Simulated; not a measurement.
# CH5FGeO: rigid scan of one bond length, by script

How does the energy of CH5FGeO change as one bond is stretched? Aim: a rigid scan of one bond length, for CH5FGeO, run from a script.

Program: the Python package of the program. Level of theory: B3LYP/def2-SVP. These are calculated values, not measurements.

**1. The structure**

Bond lengths: C1–O2 1.345 Å, O2–Ge3 1.821 Å, Ge3–F4 1.787 Å, C1–H5 1.149 Å, C1–H6 1.166 Å, C1–H7 1.127 Å, Ge3–H8 1.534 Å, Ge3–H9 1.550 Å. Angles: C1–O2–Ge3 108.1°, O2–C1–H5 113.7°, O2–C1–H6 112.8°, O2–C1–H7 112.3°, H5–C1–H6 106.2°, H5–C1–H7 106.6°, H6–C1–H7 104.6°, O2–Ge3–F4 105.4°, O2–Ge3–H8 107.9°, O2–Ge3–H9 108.3°, F4–Ge3–H8 109.4°, F4–Ge3–H9 111.1°, H8–Ge3–H9 114.3°.

The script reads ch5fgeo.xyz:

```xyz
9

C     0.48870    1.20810   -0.01500
O     0.90340    0.01190    0.44030
Ge   -0.38180   -1.21710    0.04930
F     0.26350   -2.77990    0.62700
H     0.29750    1.23030   -1.14770
H    -0.49940    1.56600    0.48900
H     1.23040    2.02790    0.20230
H    -0.54030   -1.26290   -1.47570
H    -1.67360   -0.83060    0.81340
```

**2. The code**

scan_ch5fgeo.py reads:

```python
import dft
import matplotlib.pyplot as plt
import numpy as np

mol = dft.Crystal.molecule_from_extxyz('ch5fgeo.xyz')

symbols = [site.symbol for site in mol.cartesian_sites]
start = np.array([site.position_ang for site in mol.cartesian_sites])
axis = (start[6] - start[0]) / np.linalg.norm(start[6] - start[0])
moving = [6]
lengths, energies = [0.991, 1.037, 1.082, 1.127, 1.172, 1.217, 1.262, 1.329], []
for length in lengths:
    xyz = start.copy()
    xyz[moving] += (length - np.linalg.norm(start[6] - start[0])) * axis
    point = dft.Crystal.molecule()
    for symbol, place in zip(symbols, xyz):
        point = point.atom(symbol, place.tolist())
    job = (
        point.calculation()
        .basis(gaussian='def2-SVP')
        .functional('b3lyp')
    )
    summary = job.run(threads=1, backend='cpu').report
    energies.append(summary['free_energy_ev'])
    print(f'r = {length:6.3f} A  E = {energies[-1]:.5f} eV  <S^2> = {abs(summary["mean_field"]["state"]["spin_squared"]):.3f}')

fit = np.polynomial.Polynomial.fit(lengths, np.array(energies) - min(energies), 4).convert()
roots = [r.real for r in fit.deriv().roots() if abs(r.imag) < 1e-9 and fit.deriv(2)(r.real) > 0]
r_e = min(roots, key=lambda r: abs(r - lengths[int(np.argmin(energies))]))
print(f'minimum of the fit at {r_e:.4f} A, force constant {fit.deriv(2)(r_e):.2f} eV/A^2')
plt.figure(figsize=(4.5, 3))
plt.plot(lengths, np.array(energies) - min(energies), 'o-')
plt.xlabel('bond length (A)')
plt.ylabel('E - E(min) (eV)')
plt.tight_layout()
plt.savefig('scan.png', dpi=100)
```

**3. The input behind the calls**

The engine receives this input (first run):

```yaml
crystal:
  periodic: [false, false, false]
  atoms:
    - { symbol: C, position_ang: [0.4887, 1.2081, -0.015] }
    - { symbol: O, position_ang: [0.9034, 0.0119, 0.4403] }
    - { symbol: Ge, position_ang: [-0.3818, -1.2171, 0.0493] }
    - { symbol: F, position_ang: [0.2635, -2.7799, 0.627] }
    - { symbol: H, position_ang: [0.2975, 1.2303, -1.1477] }
    - { symbol: H, position_ang: [-0.4994, 1.566, 0.489] }
    - { symbol: H, position_ang: [1.1410804504032221, 1.9291752234603767, 0.17613155166862637] }
    - { symbol: H, position_ang: [-0.5403, -1.2629, -1.4757] }
    - { symbol: H, position_ang: [-1.6736, -0.8306, 0.8134] }
basis:
  gaussian:
    orbitals: def2-SVP
hamiltonian:
  xc: b3lyp
```

**4. The run**

On the command line:

```
$ python scan_ch5fgeo.py
```

Log:

```text
r =  0.991 A  E = -62390.64978 eV  <S^2> = 0.000
r =  1.037 A  E = -62390.82650 eV  <S^2> = 0.000
r =  1.082 A  E = -62390.90182 eV  <S^2> = 0.000
r =  1.127 A  E = -62390.90265 eV  <S^2> = 0.000
r =  1.172 A  E = -62390.84630 eV  <S^2> = 0.000
r =  1.217 A  E = -62390.74648 eV  <S^2> = 0.000
r =  1.262 A  E = -62390.61404 eV  <S^2> = 0.000
r =  1.329 A  E = -62390.37439 eV  <S^2> = 0.000
minimum of the fit at 1.1046 A, force constant 32.36 eV/A^2
```

Wall time 29 s (1 thread of Arm Neoverse V1, shared host); peak memory 0.3 GiB.

**5. What changed from run to run**

The engine's inputs for some of the other runs:

Run 2, against run 1:

```diff
@@ -10 +10 @@
-    - { symbol: H, position_ang: [1.1410804504032221, 1.9291752234603767, 0.17613155166862637] }
+    - { symbol: H, position_ang: [1.1713624894734018, 1.962645920008487, 0.18500345013154948] }
```

Run 3, against run 1:

```diff
@@ -10 +10 @@
-    - { symbol: H, position_ang: [1.1410804504032221, 1.9291752234603767, 0.17613155166862637] }
+    - { symbol: H, position_ang: [1.200986223346404, 1.995388992718595, 0.193682481236583] }
```

Run 7, against run 1:

```diff
@@ -10 +10 @@
-    - { symbol: H, position_ang: [1.1410804504032221, 1.9291752234603767, 0.17613155166862637] }
+    - { symbol: H, position_ang: [1.319481158838412, 2.1263612835590266, 0.22839860565671694] }
```

**6. The runs side by side**

From the records of these 8 runs:

```tsv
run	distance (Å)	energy from run 4 (eV)	SCF cycles	CPU time (s)
1	0.99	0.2529	17	3.5
2	1.04	0.0762	16	3.4
3	1.08	0.0008	16	3.5
4	1.13	0.0000	16	3.4
5	1.17	0.0563	17	3.3
6	1.22	0.1562	17	3.5
7	1.26	0.2886	17	3.4
8	1.33	0.5283	17	3.4
```

**7. What came out**

| quantity | value |
| --- | --- |
| bond length at the fit's minimum | 1.1046 Å |
| runs compared | 8 |
| range of energy | 0.528 eV |
| lowest point, distance (Å) | 1.13 |

In words: The curve has its lowest point inside the range, at 1.13. The ends stand 0.253 and 0.528 eV above it. The distance scanned is the script's pair 0, 6. Caveats:
- The rest of the molecule is held rigid at a force-field or estimated start geometry, and the basis set is modest; single-reference methods fail as a bond breaks.
- b3lyp holds the VWN-RPA fit, as in Gaussian; the form of ORCA and Turbomole is b3lyp5.
- The orbitals are restricted, so S² is zero by construction.
